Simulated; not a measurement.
# Ti2Te3Pt: a closer look at a trial structure, part 2 of 3

Aim: for this structure of Ti2Te3Pt, compute bands, density of states and charges, tighten the relaxation and test it by its phonons.

DFT PBE, scalar-relativistic, plane waves, PAW. Earlier steps stand in the parts before.

## 3. Tight relaxation for the response runs, on the response runs' mesh and smearing

Input file input.yaml:

```yaml
crystal:
  lattice:
    - [3.8996373945, 0.0, 0.0]
    - [0.0, 3.8996373945, 0.0]
    - [0.0, 0.0, 8.2536976693]
  atoms:
    - { symbol: Ti, position: [0.0, 0.5, 0.7399558338] }
    - { symbol: Ti, position: [0.5, 0.0, 0.2600441662] }
    - { symbol: Te, position: [0.5, 0.5, 0.0] }
    - { symbol: Te, position: [0.0, 0.5, 0.3779113075] }
    - { symbol: Te, position: [0.5, 0.0, 0.6220886925] }
    - { symbol: Pt, position: [0.0, 0.0, 0.0] }
basis:
  ecutwfc: 420
kpoints:
  mp_grid: { grid: [10, 10, 6] }
hamiltonian:
  xc: pbe
scf:
  occupations: { method: fermi_dirac, width: 0.15 }
output:
  forces: true
  stress: true
  eigenvalues: true
relax:
  adjacent_minimum: "off"
  f_tol: 0.001
  max_steps: 60
  cell: { stress_tol: 0.01 }
```

On the command line:

```console
dft run input.yaml --threads 1 --pin off --max-ram 2560MiB --backend cpu --events-out ev --progress --plain --runs-dir out
```

The log of the run:

```text
Warning: RAYON_NUM_THREADS=1 ignored (pool sized by the plan → 1); use --threads N
band count auto-derived: 55 (N_el = 90.0; filled up to band 45; 54 by the electrons, moments and atoms)
[... 10 set-up lines as earlier in the session ...]
Crystal: 6 atoms, lattice volume = 125.515 Å³
Basis set: ecut = 420 eV, 2467 PW (Γ), exchange–correlation on 54×54×120 points (8 copies of the dense FFT grid, shifted against one another)
Bands: 55, of which v1, the nominal top of the filled ones, is band 45 counted from 1 (44 counted from 0)
[... 2 set-up lines as earlier in the session ...]
k-points: 84 of 600 (time reversal used)
[... 10 set-up lines as earlier in the session ...]
SCF iter   1: F=—  HF=-38465.838879 eV  |F-HF|=—  |Δ(HF+E_count)|=         —  Δρ=4.91e-3  dr2=4.81e-2  ethr=1.77e-3  ⟨swp⟩=5.9  Hψ=16246  notcnv=0
preconditioner: auto → Kerker (q_TF=auto, 2.581 Å⁻¹)  [metal: Δε(μ)=0.010 eV  Ē_g=6.329 eV  σ=0.150 eV  W_gap=0.02  n_scr=38 (ndim 8)  ℏωp=19.9 eV  f_vac=0.000  D(μ)=4.33/eV (n_scr^D=38)]
SCF iter   2: F=—  HF=-38465.838162 eV  |F-HF|=—  |Δ(HF+E_count)|=   7.17e-4  Δρ=2.78e-3  dr2=2.53e-2  ethr=5.35e-5  ⟨swp⟩=2.0  Hψ=5690  notcnv=0
SCF iter   3: F=—  HF=-38465.836656 eV  |F-HF|=—  |Δ(HF+E_count)|=   1.51e-3  Δρ=5.15e-4  dr2=3.10e-3  ethr=2.81e-5  ⟨swp⟩=2.0  Hψ=4870  notcnv=0
SCF iter   4: F=—  HF=-38465.836261 eV  |F-HF|=—  |Δ(HF+E_count)|=   3.95e-4  Δρ=2.41e-4  dr2=1.74e-4  ethr=3.44e-6  ⟨swp⟩=2.0  Hψ=5464  notcnv=0
SCF iter   5: F=—  HF=-38465.836251 eV  |F-HF|=—  |Δ(HF+E_count)|=   1.06e-5  Δρ=7.39e-5  dr2=1.51e-5  ethr=1.94e-7  ⟨swp⟩=2.0  Hψ=6143  notcnv=0
SCF iter   6: F=—  HF=-38465.836282 eV  |F-HF|=—  |Δ(HF+E_count)|=   3.13e-5  Δρ=2.44e-5  dr2=1.35e-6  ethr=1.67e-8  ⟨swp⟩=2.0  Hψ=6153  notcnv=0
SCF iter   7: F=-38465.836282 eV  HF=-38465.836282 eV  |F-HF|=5.68e-9  |Δ(HF+E_count)|=   1.25e-7  Δρ=6.81e-6  dr2=8.07e-8  ethr=1.11e-10  ⟨swp⟩=4.4  Hψ=19054  notcnv=0
SCF 1 converged in 7 iterations: F = -38465.836282 eV  dr2 = 8.07e-8
relax step   1: F+E_penalty+E_count = -38465.83628224 eV  Δ(F+E_penalty+E_count) = +0.000e0 eV  max|allowed force component| = 1.676e-2 eV/Å  Δτ_max = 0.0000 Å  P = +0.335 GPa  Ω = 125.515 Å³  (7 SCF iters, dr2 threshold 1.00e-7 eV, accepted)
Crystal: 6 atoms, lattice volume = 126.464 Å³
Basis set: ecut = 420 eV, 2483 PW (Γ), exchange–correlation on 54×54×120 points (8 copies of the dense FFT grid, shifted against one another)
Initial density: handed on by an earlier stage of this run
Initial wavefunctions: those handed on with the density
iter 1 solved again at ethr=1.42e-5 eV; its pass at ethr=3.10e-3 eV (dr2=1.27e-2 eV) is discarded
SCF iter   1: F=—  HF=-38465.837362 eV  |F-HF|=—  |Δ(HF+E_count)|=         —  Δρ=1.91e-3  dr2=1.26e-2  ethr=1.42e-5  ⟨swp⟩=2.0  Hψ=18394  notcnv=0
preconditioner: auto → Kerker (q_TF=auto, 2.578 Å⁻¹)  [metal: Δε(μ)=0.002 eV  Ē_g=6.284 eV  σ=0.150 eV  W_gap=0.00  n_scr=38 (ndim 8)  ℏωp=19.8 eV  f_vac=0.000  D(μ)=4.45/eV (n_scr^D=38)]
SCF iter   2: F=—  HF=-38465.836512 eV  |F-HF|=—  |Δ(HF+E_count)|=   8.50e-4  Δρ=9.65e-4  dr2=3.95e-3  ethr=1.40e-5  ⟨swp⟩=1.0  Hψ=4620  notcnv=0
SCF iter   3: F=—  HF=-38465.836103 eV  |F-HF|=—  |Δ(HF+E_count)|=   4.09e-4  Δρ=1.39e-4  dr2=1.66e-4  ethr=4.39e-6  ⟨swp⟩=1.7  Hψ=4679  notcnv=0
SCF iter   4: F=—  HF=-38465.836121 eV  |F-HF|=—  |Δ(HF+E_count)|=   1.76e-5  Δρ=5.13e-5  dr2=1.89e-5  ethr=1.85e-7  ⟨swp⟩=1.8  Hψ=4896  notcnv=0
SCF iter   5: F=—  HF=-38465.836118 eV  |F-HF|=—  |Δ(HF+E_count)|=   3.02e-6  Δρ=1.34e-5  dr2=1.11e-6  ethr=2.10e-8  ⟨swp⟩=2.0  Hψ=5782  notcnv=0
SCF iter   6: F=-38465.836117 eV  HF=-38465.836117 eV  |F-HF|=1.02e-7  |Δ(HF+E_count)|=   1.45e-7  Δρ=6.00e-6  dr2=1.30e-7  ethr=4.42e-10  ⟨swp⟩=6.5  Hψ=17189  notcnv=0
SCF 2 converged in 6 iterations: F = -38465.836117 eV  dr2 = 1.30e-7
relax step   2: F+E_penalty+E_count = -38465.83611728 eV  Δ(F+E_penalty+E_count) = +1.650e-4 eV  max|allowed force component| = 1.493e-2 eV/Å  Δτ_max = 0.0036 Å  P = -0.389 GPa  Ω = 126.464 Å³  energy of the carried Pulay correction = -2.048e-4 eV  (6 SCF iters, dr2 threshold 3.97e-7 eV, accepted)
Crystal: 6 atoms, lattice volume = 125.984 Å³
iter 1 solved again at ethr=2.95e-6 eV; its pass at ethr=3.10e-3 eV (dr2=2.65e-3 eV) is discarded
SCF iter   1: F=—  HF=-38465.837073 eV  |F-HF|=—  |Δ(HF+E_count)|=         —  Δρ=9.13e-4  dr2=2.63e-3  ethr=2.95e-6  ⟨swp⟩=2.0  Hψ=18660  notcnv=0
preconditioner: auto → Kerker (q_TF=auto, 2.580 Å⁻¹)  [metal: Δε(μ)=0.008 eV  Ē_g=6.277 eV  σ=0.150 eV  W_gap=0.01  n_scr=38 (ndim 8)  ℏωp=19.8 eV  f_vac=0.000  D(μ)=4.48/eV (n_scr^D=38)]
SCF iter   2: F=—  HF=-38465.836890 eV  |F-HF|=—  |Δ(HF+E_count)|=   1.83e-4  Δρ=4.64e-4  dr2=7.73e-4  ethr=2.92e-6  ⟨swp⟩=1.0  Hψ=4620  notcnv=0
SCF iter   3: F=—  HF=-38465.836808 eV  |F-HF|=—  |Δ(HF+E_count)|=   8.25e-5  Δρ=6.37e-5  dr2=1.99e-5  ethr=8.59e-7  ⟨swp⟩=1.8  Hψ=4686  notcnv=0
SCF iter   4: F=—  HF=-38465.836841 eV  |F-HF|=—  |Δ(HF+E_count)|=   3.37e-5  Δρ=1.88e-5  dr2=1.28e-6  ethr=2.21e-8  ⟨swp⟩=2.0  Hψ=5503  notcnv=0
iter 5 did not close the SCF: its close was put off for the readings that it lacked (scf_convergence_deferred on its scf_iter line)
SCF iter   5: F=-38465.836841 eV  HF=-38465.836841 eV  |F-HF|=1.18e-7  |Δ(HF+E_count)|=   1.80e-7  Δρ=4.90e-6  dr2=1.43e-7  ethr=1.43e-9  ⟨swp⟩=2.0  Hψ=6186  notcnv=0
SCF iter   6: F=-38465.836841 eV  HF=-38465.836841 eV  |F-HF|=1.62e-8  |Δ(HF+E_count)|=   1.65e-8  Δρ=2.07e-6  dr2=1.86e-8  ethr=1.59e-10  ⟨swp⟩=3.1  Hψ=16392  notcnv=0
SCF 3 converged in 6 iterations: F = -38465.836841 eV  dr2 = 1.86e-8
relax step   3: F+E_penalty+E_count = -38465.83684122 eV  Δ(F+E_penalty+E_count) = -7.239e-4 eV  max|allowed force component| = 3.237e-3 eV/Å  Δτ_max = 0.0017 Å  P = -0.016 GPa  Ω = 125.984 Å³  energy of the carried Pulay correction = -1.014e-4 eV  (6 SCF iters, dr2 threshold 4.05e-7 eV, accepted)
Crystal: 6 atoms, lattice volume = 125.965 Å³
iter 1 solved again at ethr=4.56e-9 eV; its pass at ethr=3.10e-3 eV (dr2=4.10e-6 eV) is discarded
SCF iter   1: F=—  HF=-38465.836810 eV  |F-HF|=—  |Δ(HF+E_count)|=         —  Δρ=4.55e-5  dr2=3.75e-6  ethr=4.56e-9  ⟨swp⟩=2.8  Hψ=18756  notcnv=0
preconditioner: auto → Kerker (q_TF=auto, 2.580 Å⁻¹)  [metal: Δε(μ)=0.004 eV  Ē_g=6.287 eV  σ=0.150 eV  W_gap=0.01  n_scr=38 (ndim 8)  ℏωp=19.9 eV  f_vac=0.000  D(μ)=4.47/eV (n_scr^D=38)]
SCF iter   2: F=—  HF=-38465.836854 eV  |F-HF|=—  |Δ(HF+E_count)|=   4.42e-5  Δρ=2.50e-5  dr2=1.36e-6  ethr=4.17e-9  ⟨swp⟩=1.0  Hψ=4620  notcnv=0
SCF iter   3: F=—  HF=-38465.836854 eV  |F-HF|=—  |Δ(HF+E_count)|=   2.68e-7  Δρ=4.60e-6  dr2=1.06e-7  ethr=1.51e-9  ⟨swp⟩=2.0  Hψ=5525  notcnv=0
SCF iter   4: F=—  HF=-38465.836854 eV  |F-HF|=—  |Δ(HF+E_count)|=   2.02e-8  Δρ=1.54e-6  dr2=1.22e-8  ethr=1.17e-10  ⟨swp⟩=2.0  Hψ=5770  notcnv=0
iter 5 did not close the SCF: its close was put off for the readings that it lacked (scf_convergence_deferred on its scf_iter line)
SCF iter   5: F=-38465.836854 eV  HF=-38465.836854 eV  |F-HF|=6.18e-10  |Δ(HF+E_count)|=   1.32e-9  Δρ=3.68e-7  dr2=7.55e-10  ethr=1.36e-11  ⟨swp⟩=2.0  Hψ=5616  notcnv=0
SCF iter   6: F=-38465.836854 eV  HF=-38465.836854 eV  |F-HF|=5.82e-11  |Δ(HF+E_count)|=  1.09e-10  Δρ=1.64e-7  dr2=8.28e-11  ethr=1.00e-12  ⟨swp⟩=2.2  Hψ=14391  notcnv=0
SCF 4 converged in 6 iterations: F = -38465.836854 eV  dr2 = 8.28e-11
relax step   4: F+E_penalty+E_count = -38465.83685409 eV  Δ(F+E_penalty+E_count) = -1.287e-5 eV  max|allowed force component| = 1.906e-3 eV/Å  Δτ_max = 0.0002 Å  P = +0.000 GPa  Ω = 125.965 Å³  energy of the carried Pulay correction = -9.730e-5 eV  (6 SCF iters, dr2 threshold 6.11e-9 eV, accepted)
Crystal: 6 atoms, lattice volume = 125.970 Å³
iter 1 solved again at ethr=9.06e-9 eV; its pass at ethr=3.10e-3 eV (dr2=8.15e-6 eV) is discarded
SCF iter   1: F=—  HF=-38465.836810 eV  |F-HF|=—  |Δ(HF+E_count)|=         —  Δρ=4.30e-5  dr2=8.02e-6  ethr=9.06e-9  ⟨swp⟩=2.0  Hψ=18458  notcnv=0
preconditioner: auto → Kerker (q_TF=auto, 2.580 Å⁻¹)  [metal: Δε(μ)=0.003 eV  Ē_g=6.288 eV  σ=0.150 eV  W_gap=0.01  n_scr=38 (ndim 8)  ℏωp=19.9 eV  f_vac=0.000  D(μ)=4.47/eV (n_scr^D=38)]
SCF iter   2: F=—  HF=-38465.836854 eV  |F-HF|=—  |Δ(HF+E_count)|=   4.43e-5  Δρ=2.50e-5  dr2=3.91e-6  ethr=8.91e-9  ⟨swp⟩=1.0  Hψ=4620  notcnv=0
SCF iter   3: F=—  HF=-38465.836854 eV  |F-HF|=—  |Δ(HF+E_count)|=   4.96e-7  Δρ=5.81e-6  dr2=2.82e-7  ethr=4.34e-9  ⟨swp⟩=1.8  Hψ=4792  notcnv=0
SCF iter   4: F=—  HF=-38465.836854 eV  |F-HF|=—  |Δ(HF+E_count)|=   4.73e-8  Δρ=2.44e-6  dr2=1.60e-8  ethr=3.14e-10  ⟨swp⟩=2.0  Hψ=5490  notcnv=0
SCF iter   5: F=—  HF=-38465.836854 eV  |F-HF|=—  |Δ(HF+E_count)|=   2.32e-9  Δρ=7.61e-7  dr2=1.53e-9  ethr=1.78e-11  ⟨swp⟩=2.3  Hψ=7397  notcnv=0
SCF iter   6: F=-38465.836854 eV  HF=-38465.836854 eV  |F-HF|=2.91e-11  |Δ(HF+E_count)|=  1.16e-10  Δρ=2.62e-7  dr2=1.18e-10  ethr=1.00e-12  ⟨swp⟩=5.0  Hψ=15006  notcnv=0
SCF 5 converged in 6 iterations: F = -38465.836854 eV  dr2 = 1.18e-10
relax step   5: F+E_penalty+E_count = -38465.83685353 eV  Δ(F+E_penalty+E_count) = +5.618e-7 eV  max|allowed force component| = 3.366e-3 eV/Å  Δτ_max = 0.0005 Å  P = -0.003 GPa  Ω = 125.970 Å³  energy of the carried Pulay correction = -9.840e-5 eV  (6 SCF iters, dr2 threshold 4.19e-10 eV, accepted)
Crystal: 6 atoms, lattice volume = 125.967 Å³
iter 1 solved again at ethr=8.60e-10 eV; its pass at ethr=3.10e-3 eV (dr2=7.74e-7 eV) is discarded
SCF iter   1: F=—  HF=-38465.836811 eV  |F-HF|=—  |Δ(HF+E_count)|=         —  Δρ=1.44e-5  dr2=8.01e-7  ethr=8.60e-10  ⟨swp⟩=2.2  Hψ=15970  notcnv=0
SCF iter   2: F=—  HF=-38465.836856 eV  |F-HF|=—  |Δ(HF+E_count)|=   4.47e-5  Δρ=8.71e-6  dr2=3.81e-7  ethr=8.60e-10  ⟨swp⟩=1.0  Hψ=4620  notcnv=0
SCF iter   3: F=—  HF=-38465.836856 eV  |F-HF|=—  |Δ(HF+E_count)|=   4.11e-8  Δρ=1.86e-6  dr2=2.39e-8  ethr=4.23e-10  ⟨swp⟩=1.8  Hψ=4834  notcnv=0
SCF iter   4: F=—  HF=-38465.836856 eV  |F-HF|=—  |Δ(HF+E_count)|=   2.41e-9  Δρ=8.48e-7  dr2=2.17e-9  ethr=2.66e-11  ⟨swp⟩=2.0  Hψ=5580  notcnv=0
iter 5 did not close the SCF: its close was put off for the readings that it lacked (scf_convergence_deferred on its scf_iter line)
SCF iter   5: F=-38465.836856 eV  HF=-38465.836856 eV  |F-HF|=1.46e-10  |Δ(HF+E_count)|=  2.47e-10  Δρ=2.69e-7  dr2=2.71e-10  ethr=2.41e-12  ⟨swp⟩=1.9  Hψ=5203  notcnv=0
SCF iter   6: F=-38465.836856 eV  HF=-38465.836856 eV  |F-HF|=7.28e-12  |Δ(HF+E_count)|=  1.46e-11  Δρ=8.07e-8  dr2=1.63e-11  ethr=1.00e-12  ⟨swp⟩=3.0  Hψ=13955  notcnv=0
SCF 6 converged in 6 iterations: F = -38465.836856 eV  dr2 = 1.63e-11
relax step   6: F+E_penalty+E_count = -38465.83685557 eV  Δ(F+E_penalty+E_count) = -2.041e-6 eV  max|allowed force component| = 1.044e-4 eV/Å  Δτ_max = 0.0004 Å  P = -0.000 GPa  Ω = 125.967 Å³  energy of the carried Pulay correction = -9.778e-5 eV  (6 SCF iters, dr2 threshold 7.08e-10 eV, accepted)
Initial wavefunctions: pseudopotential atomic-orbital guess (no wavefunctions were taken with the density)
iter 1 solved again at ethr=7.49e-8 eV; its pass at ethr=3.10e-3 eV (dr2=6.74e-5 eV) is discarded
SCF iter   1: F=—  HF=-38465.836819 eV  |F-HF|=—  |Δ(HF+E_count)|=         —  Δρ=1.15e-4  dr2=3.53e-7  ethr=7.49e-8  ⟨swp⟩=4.0  Hψ=28558  notcnv=0
SCF iter   2: F=—  HF=-38465.836934 eV  |F-HF|=—  |Δ(HF+E_count)|=   1.15e-4  Δρ=5.86e-5  dr2=9.06e-8  ethr=3.92e-10  ⟨swp⟩=2.1  Hψ=7966  notcnv=0
SCF iter   3: F=—  HF=-38465.836960 eV  |F-HF|=—  |Δ(HF+E_count)|=   2.62e-5  Δρ=9.91e-7  dr2=2.43e-10  ethr=1.01e-10  ⟨swp⟩=2.0  Hψ=4891  notcnv=0
SCF iter   4: F=—  HF=-38465.836960 eV  |F-HF|=—  |Δ(HF+E_count)|=   5.26e-9  Δρ=2.03e-7  dr2=3.19e-11  ethr=1.00e-12  ⟨swp⟩=2.4  Hψ=7246  notcnv=0
SCF iter   5: F=—  HF=-38465.836960 eV  |F-HF|=—  |Δ(HF+E_count)|=  1.46e-11  Δρ=3.92e-8  dr2=2.41e-12  ethr=1.00e-12  ⟨swp⟩=1.0  Hψ=4620  notcnv=0
iter 6 did not close the SCF: its close was put off for the readings that it lacked (scf_convergence_deferred on its scf_iter line)
SCF iter   6: F=-38465.836960 eV  HF=-38465.836960 eV  |F-HF|=1.46e-11  |Δ(HF+E_count)|=  1.46e-11  Δρ=1.66e-8  dr2=5.51e-13  ethr=1.00e-12  ⟨swp⟩=1.0  Hψ=4620  notcnv=0
iter 7 did not close the SCF: its close was put off for the readings that it lacked (scf_convergence_deferred on its scf_iter line)
SCF iter   7: F=-38465.836960 eV  HF=-38465.836960 eV  |F-HF|=7.28e-12  |Δ(HF+E_count)|=  1.46e-11  Δρ=7.26e-9  dr2=1.07e-13  ethr=1.00e-12  ⟨swp⟩=1.0  Hψ=4620  notcnv=0
iter 8 did not close the SCF: its close was put off for the readings that it lacked (scf_convergence_deferred on its scf_iter line)
SCF iter   8: F=-38465.836960 eV  HF=-38465.836960 eV  |F-HF|=0.00e0  |Δ(HF+E_count)|=    0.00e0  Δρ=1.58e-9  dr2=1.24e-14  ethr=1.00e-12  ⟨swp⟩=1.0  Hψ=4620  notcnv=0
iter 9 did not close the SCF: its close was put off for the readings that it lacked (scf_convergence_deferred on its scf_iter line)
SCF iter   9: F=-38465.836960 eV  HF=-38465.836960 eV  |F-HF|=0.00e0  |Δ(HF+E_count)|=    0.00e0  Δρ=5.45e-10  dr2=1.26e-15  ethr=1.00e-12  ⟨swp⟩=1.0  Hψ=4620  notcnv=0
SCF iter  10: F=-38465.836960 eV  HF=-38465.836960 eV  |F-HF|=7.28e-12  |Δ(HF+E_count)|=  7.28e-12  Δρ=1.74e-10  dr2=7.64e-17  ethr=1.00e-12  ⟨swp⟩=2.3  Hψ=11230  notcnv=0
SCF 7 converged in 10 iterations: F = -38465.836960 eV  dr2 = 7.64e-17
relax step   7: F+E_penalty+E_count = -38465.83695975 eV  Δ(F+E_penalty+E_count) = -1.042e-4 eV  max|allowed force component| = 1.083e-4 eV/Å  Δτ_max = 0.0000 Å  P = -0.001 GPa  Ω = 125.967 Å³  stress off target by 2.12e-3 GPa  SCF on the basis re-selected at this cell (its energy is not comparable with the rows above)  (10 SCF iters)
basis re-selected at this cell: Δ(F+E_penalty+E_count) = -1.042e-4 eV, ΔP = -0.001 GPa vs the last step (what re-selecting the basis moved, of the pressure what is left beyond the Pulay correction that the steps carried, after the strain that the cell walked since its last selection, with what the two solves' SCF thresholds leave and, on support functions, any second-order correction that the steps lacked; it is no measure of the basis error at this ecutwfc). This SCF's stress stands 2.12e-3 GPa from its target on what of the cell is left free (relax.cell.stress_tol is 1.00e-2 GPa) and its largest allowed force component is 1.08e-4 eV/Å (relax.f_tol is 1.00e-3 eV/Å): within both
SCF converged after 10 iterations
Free energy (F): -38465.836960 eV
Harris-Foulkes:  -38465.836960 eV  (|F-HF|=7.28e-12)
Internal energy: -38465.510108 eV  (E = F + TS)
E sigma→0 (E₀):  -38465.673534 eV
Entropy (-TS):   -0.326852 eV (-54.475 meV/atom)
Fermi energy:    14.818553 eV
--- Per-component energies (eV) ---
  E_band       = -1108.158150
  E_kinetic    = 1729.093871
  E_local      = -6616.779170  (includes V_loc(G=0)·N_el)
  E_nonlocal   = -711.568463
  E_hartree    = 3564.848601
  E_xc         = -832.524426
  E_vxc        = -863.456597  (∫ρ·V_xc dr)
  E_paw        = -25539.453412  (= ΣΔE_a)
  E_vpaw       = -1775.144889  (= ΣTr[D̂ρ^β])
  E_aug_tail   = -0.000102  (compensation charges beyond the density's cutoff)
  E_ewald      = -10059.127007
  E_smearing   = -0.326852  (= −TS)
  E_closure    = 0.000000  (closes the sum)
  Σ components = -38465.836960   (vs F -38465.836960, Δ=0.00e0)
--- Forces (eV/Å), atoms counted from 1 ---
  atom   1  Ti    -0.00000000     0.00000000     0.00010831
  atom   2  Ti    -0.00000000     0.00000000    -0.00010831
  atom   3  Te    -0.00000000     0.00000000    -0.00000000
  atom   4  Te     0.00000000     0.00000000     0.00006645
  atom   5  Te    -0.00000000     0.00000000    -0.00006645
  atom   6  Pt     0.00000000    -0.00000000    -0.00000000
  max |Σ_I F_I| component: 7.81e-18 eV/Å
--- Stress (GPa, compression-positive) ---
       -0.000179      -0.000000      -0.000000
       -0.000000      -0.000179      -0.000000
       -0.000000      -0.000000      -0.002120
  P = ⅓ Tr σ = -0.0008 GPa (-0.008 kbar)
--- Band table (eV; the first three rows and the last of 84) ---
  k-point 0: bands = ["-83.4751", "-42.7782", "-42.7780", "-37.7770", "-37.7770", "-37.6519", "-23.0218", "-23.0164", "-22.9591", "-22.9591", "-22.9390", "-22.3994", "-22.3938", "-22.3933", "-22.3933", "-22.3899", "-22.3838", "-22.3816", "-22.3807", "-22.3764", "-22.3764", "-19.0963", "-19.0963", "-19.0181", "-19.0181", "-19.0008", "-18.9911", "0.9696", "2.0440", "3.5443", "9.8576", "9.8689", "10.5134", "11.3546", "11.4438", "11.4438", "11.8063", "11.8063", "11.9019", "11.9019", "12.1641", "13.2984", "13.3801", "14.1419", "14.1419", "14.6471", "15.1528", "15.2211", "15.5509", "15.6696", "16.1819", "16.1819", "16.9005", "16.9005", "17.2489"]
  k-point 1: bands = ["-83.4751", "-42.7782", "-42.7780", "-37.7770", "-37.7770", "-37.6519", "-23.0218", "-23.0164", "-22.9591", "-22.9591", "-22.9390", "-22.3994", "-22.3938", "-22.3933", "-22.3933", "-22.3899", "-22.3838", "-22.3816", "-22.3807", "-22.3764", "-22.3764", "-19.0963", "-19.0963", "-19.0181", "-19.0181", "-19.0002", "-18.9918", "1.0155", "1.9306", "3.6396", "9.3792", "10.2126", "10.6724", "11.3546", "11.4522", "11.4522", "11.7737", "11.7737", "11.9248", "11.9248", "12.2167", "13.1979", "13.4292", "14.1425", "14.1425", "14.4949", "15.1396", "15.2346", "15.5210", "15.8247", "16.2151", "16.2151", "16.8637", "16.8637", "17.1879"]
  k-point 2: bands = ["-83.4751", "-42.7782", "-42.7780", "-37.7770", "-37.7770", "-37.6519", "-23.0218", "-23.0164", "-22.9592", "-22.9592", "-22.9390", "-22.3994", "-22.3938", "-22.3933", "-22.3933", "-22.3899", "-22.3838", "-22.3816", "-22.3807", "-22.3764", "-22.3764", "-19.0963", "-19.0963", "-19.0181", "-19.0181", "-18.9985", "-18.9935", "1.1444", "1.6882", "3.8108", "9.0012", "10.3216", "10.9848", "11.3547", "11.4705", "11.4705", "11.7272", "11.7272", "11.9502", "11.9502", "12.3194", "13.1443", "13.4418", "14.1448", "14.1448", "14.1659", "15.1208", "15.2539", "15.4811", "16.1390", "16.2873", "16.2873", "16.7848", "16.7848", "17.0164"]
  k-point 83: bands = ["-83.4750", "-42.7765", "-42.7765", "-37.7803", "-37.7803", "-37.6519", "-23.0185", "-23.0119", "-22.9605", "-22.9605", "-22.9366", "-22.3993", "-22.3966", "-22.3966", "-22.3940", "-22.3828", "-22.3828", "-22.3790", "-22.3764", "-22.3764", "-22.3738", "-19.1144", "-19.1132", "-19.0327", "-19.0327", "-18.9893", "-18.9893", "2.5460", "3.6094", "3.6094", "8.9619", "9.1472", "9.2193", "9.2193", "10.8165", "10.9326", "10.9326", "11.0438", "11.7597", "12.0847", "12.1925", "12.4812", "12.4812", "12.5331", "13.1183", "14.6306", "15.7710", "15.7710", "15.8323", "15.8323", "16.0945", "16.5161", "16.5161", "17.6118", "17.8982"]
--- Relaxed structure (6 steps of the walk, 6 accepted, 1 SCFs on fresh bases) ---
  F+E_penalty+E_count = -38465.83695975 eV   max|allowed force component| = 1.083e-4 eV/Å   (the final SCF, on the basis selected at the relaxed cell)
  cell:  # Å, volume = 125.9673 Å³
    - [3.9076273844741394, -5.226656167280322e-34, 7.193359978668113e-19]
    - [-5.2149372072639985e-34, 3.9076273844741394, 3.7500672052235494e-34]
    - [1.5224958754910427e-18, 7.937127948133377e-34, 8.24957712341426]
  atoms:
    - { symbol: Ti, position: [-2.9078422431395256e-20, 0.5, 0.7404508236258832] }
    - { symbol: Ti, position: [0.5, -1.2141071851012467e-34, 0.2595491763741167] }
    - { symbol: Te, position: [0.5, 0.5, 4.65231808587083e-21] }
    - { symbol: Te, position: [1.3241108411012084e-20, 0.5, 0.37768590964829973] }
    - { symbol: Te, position: [0.5, 5.206256234417211e-34, 0.6223140903517002] }
    - { symbol: Pt, position: [-1.18143947058687e-33, -5.165100058651066e-34, 4.6523180858709876e-21] }
```

Run time: 6.2 min. Hardware: 1 thread of Arm Neoverse V2, shared host; peak memory 0.7 GiB.

Relaxation path:

```csv
step,E - E(step 1) (eV/cell),largest force component (eV/Å),pressure (GPa),volume (Å³)
1,0.0000,0.0168,0.34,125.52
2,0.0002,0.0149,-0.39,126.46
3,-0.0006,0.0032,-0.02,125.98
4,-0.0006,0.0019,0.00,125.97
5,-0.0006,0.0034,0.00,125.97
6,-0.0006,0.0001,0.00,125.97
7,-0.0007,0.0001,0.00,125.97
```

Step 1 is the start. Step 7 repeats the geometry before it on a plane-wave basis chosen anew for that cell, so its energy need not be comparable with the rows above.

|  | before | after | change |
| --- | --- | --- | --- |
| a (Å) | 3.900 | 3.908 | +0.2 % |
| b (Å) | 3.900 | 3.908 | +0.2 % |
| c (Å) | 8.254 | 8.250 | 0.0 % |
| volume (Å³/atom) | 20.92 | 20.99 | +0.4 % |
| shortest distance (Å) | 2.757 | 2.763 | +0.2 % |
| space group (0.01 Å) | P-4m2 | P-4m2 | same |

Forces and stress were held to the start's 8 operations: a distortion of lower symmetry was not tested.

[end of part 2 of 3]
